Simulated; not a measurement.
# IrPt3: one candidate of a structure search, part 3 of 4

The task: take a trial cell of IrPt3 to zero force and stress.

DFT PBE, scalar-relativistic, plane waves, PAW. The steps go on from the part before.

### Step 4. Spin check on a coarse mesh

input.yaml

```yaml
crystal:
  lattice:
    - [5.044599159, 0.0, 0.0]
    - [0.0, 5.044599159, 0.0]
    - [0.0, 0.0, 2.6466416371]
  atoms:
    - { symbol: Ir, position: [0.0, 0.0, 0.0], spin: 1.0 }
    - { symbol: Pt, position: [0.5, 0.0, 0.5] }
    - { symbol: Pt, position: [0.0, 0.5, 0.5] }
    - { symbol: Pt, position: [0.5, 0.5, 0.5] }
basis:
  ecutwfc: 420
kpoints:
  mp_grid: { grid: [4, 4, 6] }
hamiltonian:
  xc: pbe
scf:
  occupations: { method: gaussian, width: 0.1 }
  lower_state_search: "off"
output:
  forces: true
  stress: true
  eigenvalues: true
  populations: true
magnetization:
  spin_polarized: true
```

The run is started by

```bash
$ dft run input.yaml --threads 1 --pin off --max-ram 2560MiB --backend cpu --events-out ev --progress --plain --runs-dir out
```

What it wrote, cut to the lines that bear on the results:

```text
[...]
SCF converged after 20 iterations
Magnetization: 0.0000 μB (35.5000 up, 35.5000 down)
Absolute magnetization: 0.0000 μB (∫|ρ↑−ρ↓|, with the PAW one-centre terms)
Spin contamination: 0.0000 ħ² per cell (⟨S²⟩ above its minimum at these occupations)
[...]
        0.045743       0.000000       0.000000
        0.000000       0.045743       0.000000
        0.000000       0.000000      -0.025948
  P = ⅓ Tr σ = 0.0218 GPa (0.218 kbar)
--- Band table (eV; the first three rows and the last of 48) ---
[...]
--- Löwdin populations: 4 sites ---
  site symbol       q [e]    m [muB]
     0     Ir     16.8832     0.0000
     1     Pt     17.8606     0.0000
     2     Pt     17.8606     0.0000
     3     Pt     17.8407     0.0000
  spilling = 0.007815 (of n_electrons = 71.000000)
```

Run time: 18 s. Hardware: 1 thread of Arm Neoverse V1, shared host; peak memory 0.4 GiB.

Site by site:

```csv
atom,Löwdin electrons
Ir1,16.88
Pt2,17.86
Pt3,17.86
Pt4,17.84
```

The Löwdin counts miss 0.55 of the 71 electrons, which the atomic orbitals do not span, so they are no charges.

The same cell is solved with trial moments on Ir. The largest site moment that stays is 0.00 μB and the cell's total 0.00 μB. The workflow keeps spin only above 0.25 μB on a site, so the next run goes without spin.

(Part 3 of 4 ends here.)
